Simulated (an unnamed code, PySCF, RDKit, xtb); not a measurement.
# Solving C2BeSe2, step by step, part 2 of 2

Only the formula C2BeSe2 is given. Aim: find the structure of lowest free energy at 298.15 K, then its properties.

xtb, the unnamed code and PySCF; isolated molecules.

### 12 The ranking

Energies in kcal/mol from c438; G adds the thermal terms to the CCSD(T)/def2-SVP + MP2/def2-TZVPP - MP2/def2-SVP energy.

| label | SMILES | spin | PBE-D3(BJ)/def2-SVP | HF/def2-SVP | MP2/def2-SVP | CCSD(T)/def2-SVP + MP2/def2-TZVPP - MP2/def2-SVP | G | share at equilibrium | T1 |
| --- | --- | --- | --- | --- | --- | --- | --- | --- | --- |
| c438 | [Se]1[C]2[C]3[Se][Be]123 ‡ | singlet | 0.0 | 0.0 | 0.0 | 0.0 | 0.0 | 100.0 % | 0.013 |
| c369 | [C]1[Be]2[Se][Se][C]12 ‡ | singlet | 9.4 | 2.0 | 9.1 | 8.1 | 7.6 | < 0.1 % | 0.013 |
| c541 | [Se]=C=[C]1[Be][Se]1 | singlet | 21.0 | 24.1 | 27.6 | 28.3 | 26.8 | < 0.1 % | 0.017 |

‡ marks the bonded skeleton alone, with all bonds drawn single: no Lewis structure was assigned that passes a check against the bond lengths.

Lowest found: c438, `[Se]1[C]2[C]3[Se][Be]123` ‡, a singlet of point group C2v. Bond lengths: C1–C2 1.266 Å, C1–Be3 1.804 Å, C2–Be3 1.804 Å, C2–Se4 1.867 Å, Be3–Se4 2.142 Å, C1–Se5 1.867 Å, Be3–Se5 2.142 Å. Some angles: C1–C2–Be3 69.5°, C1–C2–Se4 140.8°, Be3–C2–Se4 71.4°, C2–C1–Be3 69.5°, C2–C1–Se5 140.8°, Be3–C1–Se5 71.4°, C1–Be3–C2 41.1°, C1–Be3–Se4 96.8°, C1–Be3–Se5 55.7°, C2–Be3–Se4 55.7°.

```xyz
5

C    -0.5352   -0.9981    1.0033
C    -0.9746   -0.6631   -0.1360
Be    0.2630    0.5174    0.4376
Se   -0.7657    0.6615   -1.4352
Se    0.6779   -0.4395    2.3080
```

‡ marks the bonded skeleton alone, with all bonds drawn single: no Lewis structure was assigned that passes a check against the bond lengths.

### 13 Density, orbitals and dipole (PBE0/def2-TZVPD)

Contents of input.yaml:

```yaml
crystal:
  periodic: [false, false, false]
  atoms:
    - {symbol: C, position_ang: [-0.535191, -0.998144, 1.003328]}
    - {symbol: C, position_ang: [-0.974590, -0.663060, -0.135966]}
    - {symbol: Be, position_ang: [0.263009, 0.517411, 0.437599]}
    - {symbol: Se, position_ang: [-0.765717, 0.661464, -1.435156]}
    - {symbol: Se, position_ang: [0.677910, -0.439542, 2.308005]}
basis:
  gaussian:
    orbitals: def2-TZVPD
hamiltonian:
  xc: pbe0
output: {forces: true, orbitals: {seedname: orbitals}}
```

Launch:

```sh
$ dft run input.yaml --threads 1 --pin off --max-ram 2610MiB --events-out events.jsonl --progress --plain --runs-dir runs
```

What it wrote, shortened:

```text
Warning: RAYON_NUM_THREADS=1 ignored (pool sized by the plan → 1); use --threads N
Functional definition: PBE0
  name "PBE0"
[...]
1411 factors; their error is unknown
[...]
mean field -133155.39087812 eV, -4893.3703588051 hartree, gradient 5.9e-5 eV, S^2 0.000000; 0 other end points of the search recorded, 0 dependent functions left out
[...]
reference -133155.39091504 eV, -4893.3703601620 hartree; 42, 42 occupied and 168, 168 virtual orbitals, 1411 factors
Total energy: -133155.39091504 eV, -4893.3703601620 hartree
Atom 0 at    -0.535191    -0.998144     1.003328 Å, force    -0.475532     0.693966    -1.644072 eV/Å
Atom 1 at    -0.974590    -0.663060    -0.135966 Å, force     0.793230    -0.273213     1.645267 eV/Å
Atom 2 at     0.263009     0.517411     0.437599 Å, force    -0.128291    -0.169916    -0.000466 eV/Å
Atom 3 at    -0.765717     0.661464    -1.435156 Å, force     0.052774    -0.237968     0.382103 eV/Å
Atom 4 at     0.677910    -0.439542     2.308005 Å, force    -0.242180    -0.012869    -0.382833 eV/Å
Dipole moment:     0.180514     0.239049     0.000704 e Å
```

Run time: 41 s. Hardware: 1 thread of AMD EPYC (Zen 3), shared host; peak memory 0.68 GiB.

### 14 Frequencies after a tight-binding relaxation (GFN2-xTB)

Contents of start.xyz:

```xyz
5
c438
C     -0.535191    -0.998144     1.003328
C     -0.974590    -0.663060    -0.135966
Be     0.263009     0.517411     0.437599
Se    -0.765717     0.661464    -1.435156
Se     0.677910    -0.439542     2.308005
```

Launch:

```sh
$ xtb start.xyz --gfn 2 --ohess tight
```

What it wrote, shortened:

```text
* xtb version 6.7.1
[...]
          :  # basis functions                  32          :
[...]
          :  # electrons                        22          :
[...]
          :  Hamiltonian                  GFN2-xTB          :
[...]
          :  net charge                          0          :
          :  unpaired electrons                  0          :
[...]
   *** convergence criteria satisfied after 28 iterations ***
[...]
   *** GEOMETRY OPTIMIZATION CONVERGED AFTER 7 ITERATIONS ***
[...]
   *** convergence criteria satisfied after 3 iterations ***
[...]
         ::                     SUMMARY                     ::
         :::::::::::::::::::::::::::::::::::::::::::::::::::::
         :: total energy             -11.226015960379 Eh    ::
         :: gradient norm              0.000282725930 Eh/a0 ::
         :: HOMO-LUMO gap              1.970699662976 eV    ::
         ::.................................................::
         :: SCC energy               -11.356512721643 Eh    ::
         :: -> isotropic ES           -0.034959252512 Eh    ::
         :: -> anisotropic ES         -0.000230281066 Eh    ::
         :: -> anisotropic XC         -0.008754161287 Eh    ::
         :: -> dispersion             -0.004505790037 Eh    ::
         :: repulsion energy           0.130496761265 Eh    ::
         :: add. restraining           0.000000000000 Eh    ::
         :: total charge               0.000000000000 e     ::
         :::::::::::::::::::::::::::::::::::::::::::::::::::::
[...]
        11        2.0000           -0.3857153             -10.4958 (HOMO)
        12                         -0.3132936              -8.5252 (LUMO)
[...]
     #   Z          covCN         q      C6AA      α(0)
     1   6 C        2.744    -0.061    29.501     8.893
     2   6 C        2.744    -0.061    29.501     8.893
     3   4 Be       3.159     0.553    13.207     8.390
     4  34 Se       1.856    -0.215   243.010    27.164
     5  34 Se       1.856    -0.215   243.010    27.164
[...]
          | TOTAL ENERGY              -11.226015960204 Eh   |
          | TOTAL ENTHALPY            -11.207680016028 Eh   |
          | TOTAL FREE ENERGY         -11.245739293316 Eh   |
          | GRADIENT NORM               0.000282461365 Eh/α |
[...]
```

### 15 Electronic excitations (TD-PBE0/def2-SVPD)

An in-house driver calls PySCF's response routines at TD-PBE0/def2-SVPD; it has no typed input.

What it wrote:

```text
coarse grid: 30112 points
cycle   1  E = -4892.6707747801  dE = -8.080e-01  |g| = 2.565e-01  |ddm| = 4.395e+00
cycle   2  E = -4892.6764713587  dE = -5.697e-03  |g| = 1.923e-01  |ddm| = 9.018e-01
cycle   3  E = -4892.6811827786  dE = -4.711e-03  |g| = 9.718e-02  |ddm| = 5.644e-01
cycle   4  E = -4892.6841856329  dE = -3.003e-03  |g| = 1.242e-02  |ddm| = 2.214e-01
cycle   5  E = -4892.6842323002  dE = -4.667e-05  |g| = 5.285e-03  |ddm| = 3.381e-02
cycle   6  E = -4892.6842424828  dE = -1.018e-05  |g| = 1.172e-03  |ddm| = 1.493e-02
cycle   7  E = -4892.6842429371  dE = -4.543e-07  |g| = 1.891e-04  |ddm| = 2.727e-03
final grid: 59592 points
cycle   8  E = -4892.6842081644  dE = -8.137e-09  |g| = 2.089e-04  |ddm| = 1.279e-03
cycle   9  E = -4892.6842081549  dE =  9.459e-09  |g| = 2.867e-04  |ddm| = 6.791e-04
cycle  10  E = -4892.6842081701  dE = -1.515e-08  |g| = 8.084e-05  |ddm| = 4.733e-04
cycle  11  E = -4892.6842081718  dE = -1.767e-09  |g| = 1.318e-05  |ddm| = 1.420e-04
cycle  12  E = -4892.6842081719  dE = -3.729e-11  |g| = 4.136e-06  |ddm| = 3.003e-05
converged SCF energy = -4892.6842081719

Static polarisability (au): isotropic 88.636, principal 63.898 72.764 129.245

Singlet excitations
state   eV       nm        f      main configurations
  1   2.2456    552.1   0.00000   H->L 0.99
  2   3.5333    350.9   0.00569   H->L+1 0.85, H-2->L 0.14
  3   3.9119    316.9   0.00959   H-2->L 0.84, H->L+1 0.15
  4   3.9651    312.7   0.01921   H-1->L 0.90, H->L+4 0.08
  5   4.6604    266.0   0.00012   H->L+2 0.89
  6   5.0751    244.3   0.00000   H-2->L+1 0.96
  7   5.1699    239.8   0.01428   H->L+3 0.96
  8   5.5548    223.2   0.13671   H->L+4 0.74, H-2->L+2 0.13

Triplet excitations (Tamm-Dancoff, eV): 1.7924 2.9234 3.1751
```

The roots found:

| excited state | energy (eV) | strength |
| --- | --- | --- |
| 1 | 2.246 | 0.0000 |
| 2 | 3.533 | 0.0057 |
| 3 | 3.912 | 0.0096 |
| 4 | 3.965 | 0.0192 |
| 5 | 4.660 | 0.0001 |
| 6 | 5.075 | 0.0000 |
| 7 | 5.170 | 0.0143 |
| 8 | 5.555 | 0.1367 |

### 16 NMR shieldings (GIAO PBE0/pcSseg-1)

An in-house driver calls PySCF's response routines at GIAO PBE0/pcSseg-1; it has no typed input.

What it wrote:

```text
coarse grid: 30112 points
cycle   1  E = -4892.7718946251  dE = -1.011e+00  |g| = 9.664e-01  |ddm| = 3.167e+00
cycle   2  E = -4892.7735804728  dE = -1.686e-03  |g| = 6.233e-01  |ddm| = 6.129e-01
cycle   3  E = -4892.7916225035  dE = -1.804e-02  |g| = 2.377e-01  |ddm| = 5.601e-01
cycle   4  E = -4892.8035092349  dE = -1.189e-02  |g| = 8.221e-02  |ddm| = 3.231e-01
cycle   5  E = -4892.8056333329  dE = -2.124e-03  |g| = 5.739e-03  |ddm| = 9.073e-02
cycle   6  E = -4892.8056402866  dE = -6.954e-06  |g| = 1.232e-03  |ddm| = 8.887e-03
final grid: 59592 points
cycle   7  E = -4892.8056085464  dE =  1.336e-07  |g| = 1.701e-03  |ddm| = 3.955e-03
cycle   8  E = -4892.8056076158  dE =  9.306e-07  |g| = 2.672e-03  |ddm| = 4.794e-03
cycle   9  E = -4892.8056091634  dE = -1.548e-06  |g| = 3.361e-04  |ddm| = 2.904e-03
cycle  10  E = -4892.8056091960  dE = -3.259e-08  |g| = 6.556e-05  |ddm| = 4.035e-04
cycle  11  E = -4892.8056091972  dE = -1.219e-09  |g| = 2.145e-05  |ddm| = 7.866e-05
cycle  12  E = -4892.8056091973  dE = -1.155e-10  |g| = 7.665e-06  |ddm| = 2.335e-05
converged SCF energy = -4892.8056091973

GIAO shielding tensors (ppm)
atom      isotropic    diamagn.    paramagn.     s11        s22        s33       span
  0 C       49.863     270.808    -220.945    -99.879    -39.570    289.038    388.917
  1 C       49.865     269.696    -219.831    -99.884    -39.556    289.035    388.919
  2 Be     108.563     144.822     -36.259     75.500    122.162    128.026     52.525
  3 Se    1524.227    3002.172   -1477.945   1006.623   1399.501   2166.555   1159.932
  4 Se    1524.290    3002.831   -1478.541   1006.736   1399.609   2166.524   1159.788
```

Isotropic shieldings (absolute, not shifts; non-relativistic, which misses 10 ppm and more beside bromine and heavier atoms):

| atoms | shielding (ppm) |
| --- | --- |
| C1 | 49.9 |
| C2 | 49.9 |
| Be3 | 108.6 |
| Se4 | 1524.2 |
| Se5 | 1524.3 |

### 17 The cation at the same geometry (PBE0/def2-TZVPD)

Contents of input.yaml:

```yaml
crystal:
  periodic: [false, false, false]
  atoms:
    - symbol: C
      position_ang: [-0.535191, -0.998144, 1.003328]
    - symbol: C
      position_ang: [-0.974590, -0.663060, -0.135966]
    - symbol: Be
      position_ang: [0.263009, 0.517411, 0.437599]
    - symbol: Se
      position_ang: [-0.765717, 0.661464, -1.435156]
    - symbol: Se
      position_ang: [0.677910, -0.439542, 2.308005]
basis:
  gaussian:
    orbitals: def2-TZVPD
magnetization:
  spin_polarized: true
  initial_magnetization: 1
hamiltonian:
  xc: pbe0
total_charge: 1
```

Launch:

```sh
$ dft run input.yaml --threads 1 --pin off --max-ram 2610MiB --events-out events.jsonl --progress --plain --runs-dir runs
```

What it wrote:

```text
Warning: RAYON_NUM_THREADS=1 ignored (pool sized by the plan → 1); use --threads N
[... 2 set-up lines as earlier in the session ...]
  parameter a = 0.25
  parameter kappa = 0.804
  parameter beta = 0.06672455060314922
  exchange = (1 - a)*pbe_x(kappa = kappa, mu = beta*pi^2/3) + a*exact_x
  correlation = pbe_c(beta = beta)
1411 factors; their error is unknown
mean field evaluation 1: about -133123.3036 eV, gradient 7.0e1 eV
mean field evaluation 2: about -132972.6492 eV, gradient 1.4e2 eV
mean field evaluation 4: about -133145.5930 eV, gradient 1.2e1 eV
mean field evaluation 8: about -133146.4983 eV, gradient 1.7e-1 eV
mean field evaluation 16: about -133147.0774 eV, gradient 1.5e-3 eV
mean field -133147.07735421 eV, -4893.0648424368 hartree, gradient 6.1e-5 eV, S^2 0.759296; 2 other end points of the search recorded, 0 dependent functions left out
reference -133147.07738456 eV, -4893.0648435522 hartree; 42, 41 occupied and 168, 169 virtual orbitals, 1411 factors
Total energy: -133147.07738456 eV, -4893.0648435522 hartree
```

It took 83 s on 1 thread of AMD EPYC (Zen 3), shared host; peak memory 0.82 GiB.

Difference from the parent: 8.31 eV.

### 18 The anion at the same geometry (PBE0/def2-TZVPD)

Contents of input.yaml:

```yaml
crystal:
  periodic: [false, false, false]
  atoms:
    - {symbol: C, position_ang: [-0.535191, -0.998144, 1.003328]}
    - {symbol: C, position_ang: [-0.974590, -0.663060, -0.135966]}
    - {symbol: Be, position_ang: [0.263009, 0.517411, 0.437599]}
    - {symbol: Se, position_ang: [-0.765717, 0.661464, -1.435156]}
    - {symbol: Se, position_ang: [0.677910, -0.439542, 2.308005]}
basis:
  gaussian:
    orbitals: def2-TZVPD
total_charge: -1
hamiltonian:
  xc: pbe0
magnetization:
  spin_polarized: true
  initial_magnetization: 1
scf:
  lower_state_search: off
```

Launch:

```sh
$ dft run input.yaml --threads 1 --pin off --max-ram 2610MiB --events-out events.jsonl --progress --plain --runs-dir runs
```

What it wrote, shortened:

```text
Warning: RAYON_NUM_THREADS=1 ignored (pool sized by the plan → 1); use --threads N
[... 2 set-up lines as earlier in the session ...]
[...]
1411 factors; their error is unknown
[...]
mean field -133156.44492733 eV, -4893.4090943993 hartree, gradient 6.2e-6 eV, S^2 0.764336; 0 other end points of the search recorded, 0 dependent functions left out
reference -133156.44496569 eV, -4893.4090958092 hartree; 43, 42 occupied and 167, 168 virtual orbitals, 1411 factors
Total energy: -133156.44496569 eV, -4893.4090958092 hartree
Checks for a lower state left out: stability, starts, cluster_reference, orbital_swaps, neighbouring_geometries, increment
```

Wall time 46 s (1 thread of AMD EPYC (Zen 3), shared host); peak memory 0.7 GiB.

Parent less the species with the added electron: 1.05 eV.

### 19 The triplet at the same geometry (PBE0/def2-TZVPD)

Contents of input.yaml:

```yaml
basis:
  gaussian: {orbitals: def2-TZVPD}
crystal:
  periodic: [false, false, false]
  atoms:
    - {symbol: C, position_ang: [-0.535191, -0.998144, 1.003328]}
    - {symbol: C, position_ang: [-0.974590, -0.663060, -0.135966]}
    - {symbol: Be, position_ang: [0.263009, 0.517411, 0.437599]}
    - {symbol: Se, position_ang: [-0.765717, 0.661464, -1.435156]}
    - {symbol: Se, position_ang: [0.677910, -0.439542, 2.308005]}
magnetization: {spin_polarized: true, initial_magnetization: 2}
hamiltonian: {xc: pbe0}
```

Launch:

```sh
$ dft run input.yaml --threads 1 --pin off --max-ram 2610MiB --events-out events.jsonl --progress --plain --runs-dir runs
```

What it wrote, shortened:

```text
Warning: RAYON_NUM_THREADS=1 ignored (pool sized by the plan → 1); use --threads N
[... 7 set-up lines as earlier in the session ...]
1411 factors; their error is unknown
mean field evaluation 1: about -133140.0590 eV, gradient 5.2e1 eV
mean field evaluation 2: about -133045.2334 eV, gradient 1.2e2 eV
mean field evaluation 4: about -133152.4651 eV, gradient 9.5e0 eV
mean field evaluation 8: about -133153.0104 eV, gradient 1.6e-1 eV
mean field evaluation 16: about -133153.5887 eV, gradient 2.3e-3 eV
mean field -133153.58865106 eV, -4893.3041281826 hartree, gradient 5.1e-5 eV, S^2 2.024240; 4 other end points of the search recorded, 0 dependent functions left out
reference -133153.58869470 eV, -4893.3041297862 hartree; 43, 41 occupied and 167, 169 virtual orbitals, 1411 factors
Total energy: -133153.58869470 eV, -4893.3041297862 hartree
```

Run time: 99 s. Hardware: 1 thread of AMD EPYC (Zen 3), shared host; peak memory 0.83 GiB.

It lies 1.80 eV above the singlet.

### 20 Results

What follows sums up all 2 parts.

| quantity | value |
| --- | --- |
| lowest structure found | [Se]1[C]2[C]3[Se][Be]123 ‡, singlet, C2v |
| next finalist | [C]1[Be]2[Se][Se][C]12 ‡, singlet, 7.6 kcal/mol higher in G |
| share at equilibrium, among the finalists | 100.0 % |
| funnel | 20 starts, 11 minima at GFN2-xTB, 7 screening runs, 3 relaxed, 3 ranked |
| harmonic wavenumbers, lowest and highest (PBE-D3(BJ)/def2-SVP) | 172 and 1911 cm⁻¹ |
| rotational constants, same geometry | 0.5136, 0.02432, 0.02322 cm⁻¹ |
| dipole moment (PBE0/def2-TZVPD) | 1.44 D |
| HOMO energy (PBE0/def2-TZVPD) | -6.43 eV |
| LUMO energy (PBE0/def2-TZVPD) | -2.76 eV |
| HOMO–LUMO gap (PBE0/def2-TZVPD) | 3.67 eV |
| lowest excitation (TD-PBE0/def2-SVPD) | 2.25 eV (f = 0.000) |
| strongest of the states computed, same level | 5.55 eV (f = 0.137) |
| lowest triplet excitation, same level, Tamm-Dancoff | 1.79 eV |
| vertical ionisation energy | 8.31 eV |
| vertical electron affinity | 1.05 eV |
| vertical triplet less singlet | +1.80 eV |

The search ends on `[Se]1[C]2[C]3[Se][Be]123` ‡. Among the finalists first place is clear (7.6 kcal/mol); structures outside the list aren't covered. PBE-D3(BJ)/def2-SVP, HF/def2-SVP and MP2/def2-SVP already put its bonding pattern lowest among the structures in one piece. The search is not exhaustive (a finite list of starts, one conformer a finalist), so a lower isomer can't be ruled out. The lowest isomer need not be the one that is made and kept in a bottle, which depends on barriers.

‡ marks the bonded skeleton alone, with all bonds drawn single: no Lewis structure was assigned that passes a check against the bond lengths.
